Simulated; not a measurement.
# Ti2Ag: one candidate of a structure search, part 3 of 3

Aim: relax a trial structure of Ti2Ag and see where it ends.

DFT PBE, scalar-relativistic, plane waves, PAW.

**5. Full relaxation**

The end of the coarse run is made exact in the group found at a tolerance of 0.06 Å and reduced to its primitive cell.

Contents of input.yaml:

```yaml
crystal:
  lattice:
    - [-3.2134836694, 3.2134836694, 2.6091587855]
    - [3.2134836694, -3.2134836694, 2.6091587855]
    - [3.2134836694, 3.2134836694, -2.6091587855]
  atoms:
    - { symbol: Ti, position: [0.6453399233, 0.1453399233, 0.7906798466] }
    - { symbol: Ti, position: [0.1453399233, 0.3546600767, 0.5] }
    - { symbol: Ti, position: [0.3546600767, 0.8546600767, 0.2093201534] }
    - { symbol: Ti, position: [0.8546600767, 0.6453399233, 0.5] }
    - { symbol: Ag, position: [0.25, 0.25, 0.0] }
    - { symbol: Ag, position: [0.75, 0.75, 0.0] }
basis:
  ecutwfc: 420
kpoints:
  mp_grid: { grid: [10, 10, 10] }
hamiltonian:
  xc: pbe
scf:
  occupations: { method: gaussian, width: 0.1 }
output:
  forces: true
  stress: true
  eigenvalues: true
  write_density: true
  write_potential: true
  elf: true
  volumetric_format: npy
relax:
  adjacent_minimum: "off"
  f_tol: 0.01
  max_steps: 80
  cell: { stress_tol: 0.05 }
```

Command:

```
dft run input.yaml --threads 1 --pin off --max-ram 2560MiB --backend cpu --events-out ev --progress --plain --runs-dir out
```

What it wrote:

```text
Warning: RAYON_NUM_THREADS=1 ignored (pool sized by the plan → 1); use --threads N
Engine: dft, aarch64-unknown-linux-gnu
Pseudopotentials: kind: paw
Pseudopotential: Ti, paw, valence charge 12, recommended cutoff 420 eV (normal), Ti.paw
Pseudopotential: Ag, paw, valence charge 19, recommended cutoff 420 eV (normal), Ag.paw
Functional definition: PBE
  parameter kappa = 0.804
  parameter beta = 0.06672455060314922
  exchange = pbe_x(kappa = kappa, mu = beta*pi^2/3)
  correlation = pbe_c(beta = beta)
Crystal: 6 atoms, lattice volume = 107.774 Å³
Basis set: ecut = 420 eV, 2137 PW (Γ), exchange–correlation on 72×72×72 points (8 copies of the dense FFT grid, shifted against one another)
Bands: 52, of which v1, the nominal top of the filled ones, is band 43 counted from 1 (42 counted from 0)
Symmetry: 16 space group operations
Space group: I4/mcm (ITA 140), of the structure as read, at distance tolerance 4.8e-5 Å
k-points: 102 of 1000
Non-local potential: Ti, projectors of the file, l = 0: 3, l = 1: 2, l = 2: 3, l = 3: 1
Non-local potential: Ag, projectors of the file, l = 0: 3, l = 1: 2, l = 2: 2, l = 3: 1
PAW form: soft (Blöchl's): semilocal exchange-correlation on the pseudo side does not see the compensation charge
PAW one-centre angular grid: Ti, 590 points (default); XC on 64 Gauss nodes
PAW one-centre angular grid: Ag, 590 points (default); XC on 64 Gauss nodes
Initial density: superposition of atomic densities (neutral atoms: chi_scale 0, normalization atom), corrected by the library's trained network
Initial wavefunctions: pseudopotential atomic-orbital guess
Functional: x = pbe(κ = 0.804, μ = 0.2195149727645171), c = pbe(β = 0.06672455060314922)
SCF iter   1: F=—  HF=-25178.373985 eV  |F-HF|=—  |Δ(HF+E_count)|=         —  Δρ=8.03e-3  dr2=9.43e-2  ethr=1.77e-3  ⟨swp⟩=4.2  Hψ=15749  notcnv=0
preconditioner: auto → Kerker (q_TF=auto, 2.628 Å⁻¹)  [metal: Δε(μ)=0.008 eV  Ē_g=4.690 eV  σ=0.100 eV  W_gap=0.04  n_scr=34 (ndim 8)  ℏωp=22.0 eV  f_vac=0.000  D(μ)=9.55/eV (n_scr^D=122)]
SCF iter   2: F=—  HF=-25178.364263 eV  |F-HF|=—  |Δ(HF+E_count)|=   9.72e-3  Δρ=4.24e-3  dr2=3.27e-2  ethr=1.10e-4  ⟨swp⟩=1.3  Hψ=6173  notcnv=0  defer=1
SCF iter   3: F=—  HF=-25178.359165 eV  |F-HF|=—  |Δ(HF+E_count)|=   5.10e-3  Δρ=8.69e-4  dr2=1.89e-3  ethr=3.80e-5  ⟨swp⟩=2.0  Hψ=6181  notcnv=0  defer=1
SCF iter   4: F=—  HF=-25178.358788 eV  |F-HF|=—  |Δ(HF+E_count)|=   3.77e-4  Δρ=1.86e-4  dr2=3.99e-5  ethr=2.19e-6  ⟨swp⟩=2.0  Hψ=7060  notcnv=0  defer=1
SCF iter   5: F=—  HF=-25178.358778 eV  |F-HF|=—  |Δ(HF+E_count)|=   9.79e-6  Δρ=5.17e-5  dr2=3.02e-6  ethr=4.64e-8  ⟨swp⟩=2.0  Hψ=7139  notcnv=0  defer=1
SCF iter   6: F=—  HF=-25178.358778 eV  |F-HF|=—  |Δ(HF+E_count)|=   2.37e-7  Δρ=2.18e-5  dr2=3.73e-7  ethr=3.51e-9  ⟨swp⟩=2.2  Hψ=8798  notcnv=0  defer=1
SCF iter   7: F=-25178.358778 eV  HF=-25178.358778 eV  |F-HF|=2.35e-9  |Δ(HF+E_count)|=   7.61e-8  Δρ=3.54e-6  dr2=1.50e-8  ethr=1.16e-10  ⟨swp⟩=12.6  Hψ=32526  notcnv=0
SCF 1 converged in 7 iterations: F = -25178.358778 eV  dr2 = 1.50e-8
relax step   1: F+E_penalty+E_count = -25178.35877754 eV  Δ(F+E_penalty+E_count) = +0.000e0 eV  max|allowed force component| = 5.681e-3 eV/Å  Δτ_max = 0.0000 Å  P = +0.079 GPa  Ω = 107.774 Å³  (7 SCF iters, dr2 threshold 1.00e-7 eV, accepted)
Crystal: 6 atoms, lattice volume = 107.939 Å³
Basis set: ecut = 420 eV, 2113 PW (Γ), exchange–correlation on 72×72×72 points (8 copies of the dense FFT grid, shifted against one another)
Initial density: handed on by an earlier stage of this run
Initial wavefunctions: those handed on with the density
iter 1 solved again at ethr=5.70e-7 eV; its pass at ethr=3.10e-3 eV (dr2=4.90e-4 eV) is discarded
SCF iter   1: F=—  HF=-25178.359587 eV  |F-HF|=—  |Δ(HF+E_count)|=         —  Δρ=5.64e-4  dr2=4.55e-4  ethr=5.70e-7  ⟨swp⟩=2.0  Hψ=23707  notcnv=0
preconditioner: auto → Kerker (q_TF=auto, 2.627 Å⁻¹)  [metal: Δε(μ)=0.004 eV  Ē_g=4.791 eV  σ=0.100 eV  W_gap=0.02  n_scr=34 (ndim 8)  ℏωp=22.0 eV  f_vac=0.000  D(μ)=9.85/eV (n_scr^D=122)]
SCF iter   2: F=—  HF=-25178.359524 eV  |F-HF|=—  |Δ(HF+E_count)|=   6.25e-5  Δρ=2.50e-4  dr2=9.48e-5  ethr=5.29e-7  ⟨swp⟩=1.6  Hψ=6093  notcnv=0
SCF iter   3: F=—  HF=-25178.359497 eV  |F-HF|=—  |Δ(HF+E_count)|=   2.78e-5  Δρ=7.80e-5  dr2=1.14e-5  ethr=1.10e-7  ⟨swp⟩=1.7  Hψ=5996  notcnv=0
SCF iter   4: F=—  HF=-25178.359494 eV  |F-HF|=—  |Δ(HF+E_count)|=   2.36e-6  Δρ=2.26e-5  dr2=5.61e-7  ethr=1.33e-8  ⟨swp⟩=2.0  Hψ=7082  notcnv=0
iter 5 did not close the SCF: its close was put off for the readings that it lacked (scf_convergence_deferred on its scf_iter line)
SCF iter   5: F=-25178.359494 eV  HF=-25178.359494 eV  |F-HF|=2.21e-8  |Δ(HF+E_count)|=   1.56e-7  Δρ=6.01e-6  dr2=4.23e-8  ethr=6.53e-10  ⟨swp⟩=2.0  Hψ=8778  notcnv=0
SCF iter   6: F=-25178.359494 eV  HF=-25178.359494 eV  |F-HF|=3.55e-9  |Δ(HF+E_count)|=   7.47e-9  Δρ=2.06e-6  dr2=4.82e-9  ethr=4.92e-11  ⟨swp⟩=5.3  Hψ=29202  notcnv=0
SCF 2 converged in 6 iterations: F = -25178.359494 eV  dr2 = 4.82e-9
relax step   2: F+E_penalty+E_count = -25178.35949412 eV  Δ(F+E_penalty+E_count) = -7.166e-4 eV  max|allowed force component| = 3.819e-3 eV/Å  Δτ_max = 0.0003 Å  P = -0.049 GPa  Ω = 107.939 Å³  energy of the carried Pulay correction = -3.014e-5 eV  (6 SCF iters, dr2 threshold 1.72e-7 eV, accepted)
Crystal: 6 atoms, lattice volume = 107.784 Å³
iter 1 solved again at ethr=2.09e-7 eV; its pass at ethr=3.10e-3 eV (dr2=1.79e-4 eV) is discarded
SCF iter   1: F=—  HF=-25178.359582 eV  |F-HF|=—  |Δ(HF+E_count)|=         —  Δρ=3.63e-4  dr2=1.80e-4  ethr=2.09e-7  ⟨swp⟩=2.1  Hψ=23482  notcnv=0
preconditioner: auto → Kerker (q_TF=auto, 2.628 Å⁻¹)  [metal: Δε(μ)=0.008 eV  Ē_g=4.788 eV  σ=0.100 eV  W_gap=0.05  n_scr=34 (ndim 8)  ℏωp=22.0 eV  f_vac=0.000  D(μ)=9.82/eV (n_scr^D=122)]
SCF iter   2: F=—  HF=-25178.359559 eV  |F-HF|=—  |Δ(HF+E_count)|=   2.27e-5  Δρ=1.54e-4  dr2=3.84e-5  ethr=2.09e-7  ⟨swp⟩=2.0  Hψ=5956  notcnv=0
SCF iter   3: F=—  HF=-25178.359541 eV  |F-HF|=—  |Δ(HF+E_count)|=   1.83e-5  Δρ=4.69e-5  dr2=4.87e-6  ethr=4.46e-8  ⟨swp⟩=2.0  Hψ=5794  notcnv=0
SCF iter   4: F=—  HF=-25178.359540 eV  |F-HF|=—  |Δ(HF+E_count)|=   1.05e-6  Δρ=1.26e-5  dr2=1.41e-7  ethr=5.66e-9  ⟨swp⟩=2.0  Hψ=6999  notcnv=0
iter 5 did not close the SCF: its close was put off for the readings that it lacked (scf_convergence_deferred on its scf_iter line)
SCF iter   5: F=-25178.359540 eV  HF=-25178.359540 eV  |F-HF|=2.15e-9  |Δ(HF+E_count)|=   2.79e-8  Δρ=2.98e-6  dr2=7.85e-9  ethr=1.64e-10  ⟨swp⟩=2.0  Hψ=8688  notcnv=0
SCF iter   6: F=-25178.359540 eV  HF=-25178.359540 eV  |F-HF|=3.86e-10  |Δ(HF+E_count)|=  2.98e-10  Δρ=8.99e-7  dr2=7.65e-10  ethr=9.12e-12  ⟨swp⟩=5.1  Hψ=27029  notcnv=0
SCF 3 converged in 6 iterations: F = -25178.359540 eV  dr2 = 7.65e-10
relax step   3: F+E_penalty+E_count = -25178.35953951 eV  Δ(F+E_penalty+E_count) = -4.539e-5 eV  max|allowed force component| = 1.854e-3 eV/Å  Δτ_max = 0.0006 Å  P = +0.132 GPa  Ω = 107.784 Å³  energy of the carried Pulay correction = +4.536e-6 eV  (6 SCF iters, dr2 threshold 5.85e-8 eV, accepted)
Crystal: 6 atoms, lattice volume = 107.916 Å³
iter 1 solved again at ethr=1.58e-7 eV; its pass at ethr=3.10e-3 eV (dr2=1.36e-4 eV) is discarded
SCF iter   1: F=—  HF=-25178.359609 eV  |F-HF|=—  |Δ(HF+E_count)|=         —  Δρ=2.62e-4  dr2=1.52e-4  ethr=1.58e-7  ⟨swp⟩=2.0  Hψ=23334  notcnv=0
preconditioner: auto → Kerker (q_TF=auto, 2.627 Å⁻¹)  [metal: Δε(μ)=0.008 eV  Ē_g=4.790 eV  σ=0.100 eV  W_gap=0.05  n_scr=34 (ndim 8)  ℏωp=22.0 eV  f_vac=0.000  D(μ)=9.86/eV (n_scr^D=122)]
SCF iter   2: F=—  HF=-25178.359607 eV  |F-HF|=—  |Δ(HF+E_count)|=   1.58e-6  Δρ=1.04e-4  dr2=3.44e-5  ethr=1.58e-7  ⟨swp⟩=2.0  Hψ=5976  notcnv=0
SCF iter   3: F=—  HF=-25178.359575 eV  |F-HF|=—  |Δ(HF+E_count)|=   3.25e-5  Δρ=3.63e-5  dr2=4.70e-6  ethr=4.00e-8  ⟨swp⟩=2.0  Hψ=5908  notcnv=0
SCF iter   4: F=—  HF=-25178.359574 eV  |F-HF|=—  |Δ(HF+E_count)|=   1.13e-6  Δρ=1.07e-5  dr2=1.06e-7  ethr=5.47e-9  ⟨swp⟩=2.0  Hψ=7030  notcnv=0
iter 5 did not close the SCF: its close was put off for the readings that it lacked (scf_convergence_deferred on its scf_iter line)
SCF iter   5: F=-25178.359574 eV  HF=-25178.359574 eV  |F-HF|=4.21e-9  |Δ(HF+E_count)|=   2.50e-8  Δρ=2.62e-6  dr2=7.10e-9  ethr=1.23e-10  ⟨swp⟩=2.0  Hψ=9627  notcnv=0
SCF iter   6: F=-25178.359574 eV  HF=-25178.359574 eV  |F-HF|=2.91e-10  |Δ(HF+E_count)|=  8.51e-10  Δρ=6.45e-7  dr2=4.38e-10  ethr=8.25e-12  ⟨swp⟩=5.0  Hψ=27881  notcnv=0
SCF 4 converged in 6 iterations: F = -25178.359574 eV  dr2 = 4.38e-10
relax step   4: F+E_penalty+E_count = -25178.35957373 eV  Δ(F+E_penalty+E_count) = -3.422e-5 eV  max|allowed force component| = 7.868e-4 eV/Å  Δτ_max = 0.0001 Å  P = -0.009 GPa  Ω = 107.916 Å³  energy of the carried Pulay correction = -2.363e-5 eV  (6 SCF iters, dr2 threshold 8.23e-8 eV, accepted)
Initial wavefunctions: pseudopotential atomic-orbital guess (no wavefunctions were taken with the density)
iter 1 solved again at ethr=1.38e-7 eV; its pass at ethr=3.10e-3 eV (dr2=1.19e-4 eV) is discarded
SCF iter   1: F=—  HF=-25178.359577 eV  |F-HF|=—  |Δ(HF+E_count)|=         —  Δρ=7.47e-5  dr2=1.37e-7  ethr=1.38e-7  ⟨swp⟩=3.2  Hψ=28506  notcnv=0
preconditioner: auto → Kerker (q_TF=auto, 2.627 Å⁻¹)  [metal: Δε(μ)=0.008 eV  Ē_g=4.786 eV  σ=0.100 eV  W_gap=0.05  n_scr=34 (ndim 8)  ℏωp=22.0 eV  f_vac=0.000  D(μ)=9.85/eV (n_scr^D=122)]
SCF iter   2: F=—  HF=-25178.359587 eV  |F-HF|=—  |Δ(HF+E_count)|=   1.02e-5  Δρ=3.79e-5  dr2=3.53e-8  ethr=1.59e-10  ⟨swp⟩=2.3  Hψ=8491  notcnv=0
SCF iter   3: F=—  HF=-25178.359592 eV  |F-HF|=—  |Δ(HF+E_count)|=   4.81e-6  Δρ=5.69e-7  dr2=1.09e-10  ethr=4.10e-11  ⟨swp⟩=1.4  Hψ=5784  notcnv=0
iter 4 did not close the SCF: its close was put off for the readings that it lacked (scf_convergence_deferred on its scf_iter line)
SCF iter   4: F=-25178.359592 eV  HF=-25178.359592 eV  |F-HF|=3.64e-12  |Δ(HF+E_count)|=  5.60e-10  Δρ=1.70e-7  dr2=1.70e-11  ethr=1.00e-12  ⟨swp⟩=1.7  Hψ=6296  notcnv=0
iter 5 did not close the SCF: its close was put off for the readings that it lacked (scf_convergence_deferred on its scf_iter line)
SCF iter   5: F=-25178.359592 eV  HF=-25178.359592 eV  |F-HF|=3.64e-12  |Δ(HF+E_count)|=  1.09e-11  Δρ=3.76e-8  dr2=1.44e-12  ethr=1.00e-12  ⟨swp⟩=1.0  Hψ=5304  notcnv=0
iter 6 did not close the SCF: its close was put off for the readings that it lacked (scf_convergence_deferred on its scf_iter line)
SCF iter   6: F=-25178.359592 eV  HF=-25178.359592 eV  |F-HF|=0.00e0  |Δ(HF+E_count)|=  3.64e-12  Δρ=9.97e-9  dr2=1.48e-13  ethr=1.00e-12  ⟨swp⟩=1.0  Hψ=5304  notcnv=0
iter 7 did not close the SCF: its close was put off for the readings that it lacked (scf_convergence_deferred on its scf_iter line)
SCF iter   7: F=-25178.359592 eV  HF=-25178.359592 eV  |F-HF|=3.64e-12  |Δ(HF+E_count)|=  3.64e-12  Δρ=3.55e-9  dr2=1.70e-14  ethr=1.00e-12  ⟨swp⟩=1.0  Hψ=5304  notcnv=0
SCF iter   8: F=-25178.359592 eV  HF=-25178.359592 eV  |F-HF|=0.00e0  |Δ(HF+E_count)|=  3.64e-12  Δρ=9.77e-10  dr2=1.40e-15  ethr=1.00e-12  ⟨swp⟩=2.3  Hψ=15015  notcnv=0
SCF 5 converged in 8 iterations: F = -25178.359592 eV  dr2 = 1.40e-15
relax step   5: F+E_penalty+E_count = -25178.35959165 eV  Δ(F+E_penalty+E_count) = -1.792e-5 eV  max|allowed force component| = 7.835e-4 eV/Å  Δτ_max = 0.0000 Å  P = -0.009 GPa  Ω = 107.916 Å³  stress off target by 1.06e-2 GPa  SCF on the basis re-selected at this cell (its energy is not comparable with the rows above)  (8 SCF iters)
basis re-selected at this cell: Δ(F+E_penalty+E_count) = -1.792e-5 eV, ΔP = -0.000 GPa vs the last step (what re-selecting the basis moved, of the pressure what is left beyond the Pulay correction that the steps carried, after the strain that the cell walked since its last selection, with what the two solves' SCF thresholds leave and, on support functions, any second-order correction that the steps lacked; it is no measure of the basis error at this ecutwfc). This SCF's stress stands 1.06e-2 GPa from its target on what of the cell is left free (relax.cell.stress_tol is 5.00e-2 GPa) and its largest allowed force component is 7.83e-4 eV/Å (relax.f_tol is 1.00e-2 eV/Å): within both
SCF converged after 8 iterations
Free energy (F): -25178.359592 eV
Harris-Foulkes:  -25178.359592 eV  (|F-HF|=0.00e0)
Internal energy: -25178.310338 eV  (E = F + TS)
E sigma→0 (E₀):  -25178.334965 eV
Entropy (-TS):   -0.049254 eV (-8.209 meV/atom)
Fermi energy:    14.085566 eV
--- Per-component energies (eV) ---
  E_band       = -1229.520700
  E_kinetic    = 2137.591016
  E_local      = -8836.903569  (includes V_loc(G=0)·N_el)
  E_nonlocal   = 186.192004
  E_hartree    = 3869.010420
  E_xc         = -760.173035
  E_vxc        = -958.430885  (∫ρ·V_xc dr)
  E_paw        = -11987.662329  (= ΣΔE_a)
  E_vpaw       = -1495.991198  (= ΣTr[D̂ρ^β])
  E_aug_tail   = 0.001095  (compensation charges beyond the density's cutoff)
  E_ewald      = -9786.365940
  E_smearing   = -0.049254  (= −TS)
  E_closure    = 0.000000  (closes the sum)
  Σ components = -25178.359592   (vs F -25178.359592, Δ=0.00e0)
--- Forces (eV/Å), atoms counted from 1 ---
  atom   1  Ti    -0.00078347    -0.00078347     0.00000000
  atom   2  Ti     0.00078347    -0.00078347     0.00000000
  atom   3  Ti     0.00078347     0.00078347     0.00000000
  atom   4  Ti    -0.00078347     0.00078347    -0.00000000
  atom   5  Ag     0.00000000     0.00000000     0.00000000
  atom   6  Ag     0.00000000     0.00000000    -0.00000000
  max |Σ_I F_I| component: 2.56e-17 eV/Å
--- Stress (GPa, compression-positive) ---
       -0.010558      -0.000000       0.000000
       -0.000000      -0.010558      -0.000000
        0.000000      -0.000000      -0.005147
  P = ⅓ Tr σ = -0.0088 GPa (-0.088 kbar)
--- Band table (eV; the first three rows and the last of 102) ---
  k-point 0: bands = ["-78.9560", "-78.9308", "-42.8652", "-42.8334", "-42.7846", "-42.7846", "-42.5629", "-42.3829", "-42.3829", "-42.3583", "-42.3583", "-42.2861", "-19.2601", "-19.2512", "-19.1614", "-19.1614", "-19.1058", "-19.0950", "-19.0905", "-19.0423", "-19.0423", "-18.9308", "-18.8321", "-18.8321", "6.6699", "7.5608", "7.5608", "7.5737", "8.3045", "8.6386", "8.9026", "8.9177", "9.4058", "9.6805", "9.6805", "12.8865", "13.1189", "13.2894", "13.2894", "13.4653", "13.4653", "13.7060", "13.8113", "13.8289", "13.8289", "14.2230", "14.6811", "15.1039", "15.3943", "15.3943", "15.6686", "16.3682"]
  k-point 1: bands = ["-78.9560", "-78.9308", "-42.8654", "-42.8335", "-42.7853", "-42.7851", "-42.5622", "-42.3831", "-42.3818", "-42.3583", "-42.3583", "-42.2861", "-19.2613", "-19.2486", "-19.1610", "-19.1591", "-19.1075", "-19.0993", "-19.0938", "-19.0425", "-19.0324", "-18.9318", "-18.8362", "-18.8321", "6.6938", "7.5505", "7.5740", "7.6345", "8.3055", "8.6143", "8.8934", "8.9085", "9.4045", "9.6821", "9.6867", "12.6494", "13.1251", "13.1791", "13.3034", "13.4704", "13.5755", "13.7091", "13.8350", "13.8489", "13.8563", "14.1941", "14.7083", "15.1324", "15.3813", "15.3991", "15.7143", "16.3374"]
  k-point 2: bands = ["-78.9560", "-78.9308", "-42.8661", "-42.8334", "-42.7873", "-42.7864", "-42.5602", "-42.3837", "-42.3791", "-42.3583", "-42.3583", "-42.2861", "-19.2639", "-19.2408", "-19.1594", "-19.1549", "-19.1150", "-19.1123", "-19.0906", "-19.0431", "-19.0133", "-18.9350", "-18.8470", "-18.8322", "6.7482", "7.5233", "7.6090", "7.8207", "8.3189", "8.5522", "8.8708", "8.8844", "9.4033", "9.6842", "9.7007", "12.0362", "13.0678", "13.1414", "13.3052", "13.4957", "13.7212", "13.7685", "13.8453", "13.8746", "13.9037", "14.1504", "14.7841", "15.2162", "15.3512", "15.4158", "15.8458", "16.2513"]
  k-point 101: bands = ["-78.9560", "-78.9308", "-42.8465", "-42.8421", "-42.8058", "-42.8058", "-42.5503", "-42.3724", "-42.3724", "-42.3582", "-42.3582", "-42.2861", "-19.2646", "-19.1795", "-19.1729", "-19.1662", "-19.1476", "-19.1476", "-19.0669", "-19.0006", "-18.9644", "-18.9644", "-18.8722", "-18.8722", "6.9002", "7.6231", "7.6231", "8.0771", "8.5166", "8.7081", "8.7424", "9.4833", "9.7068", "9.7068", "10.1367", "11.2191", "11.2191", "11.5769", "12.9154", "13.3061", "13.8976", "13.8976", "14.2281", "14.2635", "14.6802", "14.8100", "15.0676", "15.0676", "15.5668", "15.8024", "15.8024", "16.0267"]
--- Relaxed structure (4 steps of the walk, 4 accepted, 1 SCFs on fresh bases) ---
  F+E_penalty+E_count = -25178.35959165 eV   max|allowed force component| = 7.835e-4 eV/Å   (the final SCF, on the basis selected at the relaxed cell)
  cell:  # Å, volume = 107.9161 Å³
    - [-3.2222156625524523, 3.2222156625524523, 2.598465213261269]
    - [3.2222156625524523, -3.2222156625524523, 2.598465213261269]
    - [3.2222156625524523, 3.2222156625524523, -2.598465213261269]
  atoms:
    - { symbol: Ti, position: [0.6453579000155719, 0.14535790001557183, 0.7907158000311437] }
    - { symbol: Ti, position: [0.1453579000155718, 0.3546420999844283, 0.5000000000000001] }
    - { symbol: Ti, position: [0.3546420999844283, 0.8546420999844285, 0.2092841999688566] }
    - { symbol: Ti, position: [0.8546420999844285, 0.6453579000155719, 0.5000000000000002] }
    - { symbol: Ag, position: [0.25000000000000006, 0.25000000000000006, -6.853265457149115e-21] }
    - { symbol: Ag, position: [0.7500000000000001, 0.7500000000000001, -6.853265457149117e-21] }
```

Wall time 2.3 min (1 thread of Arm Neoverse V2, shared host); peak memory 0.67 GiB.

Relaxation path:

```
step  energy from step 1 (eV/cell)  largest force component (eV/Å)  pressure (GPa)  volume (Å³)
   1                        0.0000                          0.0057            0.08       107.77
   2                       -0.0007                          0.0038           -0.05       107.94
   3                       -0.0008                          0.0019            0.13       107.78
   4                       -0.0008                          0.0008           -0.01       107.92
   5                       -0.0008                          0.0008           -0.01       107.92
```

Step 1 is the start. Step 5 repeats the geometry before it on a plane-wave basis chosen anew for that cell, so its energy need not be comparable with the rows above.

Lengths and angles in the start's conventional setting:

|  | before | after | change |
| --- | --- | --- | --- |
| a (Å) | 6.427 | 6.444 | +0.3 % |
| b (Å) | 6.427 | 6.444 | +0.3 % |
| c (Å) | 5.218 | 5.197 | -0.4 % |
| volume (Å³/atom) | 17.96 | 17.99 | +0.1 % |
| shortest distance (Å) | 2.609 | 2.598 | -0.4 % |
| space group (0.01 Å) | I4/mcm | I4/mcm | same |

Forces and stress were held to the start's 16 operations: a distortion of lower symmetry was not tested.

Axes a, b and c in the maps are those of this run's conventional cell (a, b, c = 6.444, 6.444, 5.197 Å).

Density in a lattice plane of the grid's cell (edges 6.44 and 6.44 Å, at 0.000 of the third edge), which holds Ti.

Ten even steps from '0' (0.13 e/Å³) to '9' (9.87 e/Å³):
```
000000000000001331000000
000000000000015885100000
000000000000027997200000
000000000000014774100000
001221000000001221000000
014774100000000000000000
027997200000000000000000
015885100000000000000000
001331000000000000000000
000000000000000000000000
000000000000000000013310
000000000000000000158851
000000000000000000279972
000000000000000000147741
000000012210000000012210
000000147741000000000000
000000279972000000000000
000000158851000000000000
000000013310000000000000
000000000000000000000000
```
Columns run along the first of these edges and rows up along the second, over one cell in 24 and 20 even steps from the bottom left corner. Atoms in the plane (fractional): Ti at (0.15, 0.65), Ti at (0.35, 0.15), Ti at (0.85, 0.35), Ti at (0.65, 0.85).

ELF in the same plane.

Ten even steps from '0' (0.07) to '9' (0.63):
```
233443211221037997202333
333334456651179559701333
332111368851287007810244
100010125641069769710343
015886202441015886202441
069679710343100010125641
287007810244332111368851
179559701333333334456651
037997202333233443211221
001210013332223331001210
012211234433233320279973
115665443333333310795597
215886311123344201870078
014652101000134301797696
014420268851014420268851
134301796796014652101000
344201870078215886311123
333310795597115665443333
233320279973012211234433
223331001210001210013332
```
Columns run along the first of these edges and rows up along the second, over one cell in 24 and 20 even steps from the bottom left corner. Atoms in the plane (fractional): Ti at (0.15, 0.65), Ti at (0.35, 0.15), Ti at (0.85, 0.35), Ti at (0.65, 0.85).

Both are smooth fields of the valence electrons: close to the nuclei they are not physical.

The highest ELF values outside the cores: 0.71 between the atoms, 1.8 Å from Ti.

**6. What came out**

This closing draws on all 3 parts. Changes of volume or cell count from the first structure of part 1.

| quantity | value |
| --- | --- |
| symmetry at the end (tolerance 0.05 Å) | space group I4/mcm (No. 140) |
| conventional cell | a = 6.444 Å, b = 6.444 Å, c = 5.197 Å, α = 90.00°, β = 90.00°, γ = 90.00° |
| volume | 17.99 Å³/atom |
| energy over the elements | +0.24 eV/atom |
| gap on the mesh | none (metal) |

What this shows: The space group I4/mcm (No. 140) is kept, and the volume per atom grows by 27.1 % from the first guess. With a positive formation energy it can't be a ground state. No finished test with a distortion of lower symmetry is shown, so the end may be a saddle point. Other magnetic orders were not searched.
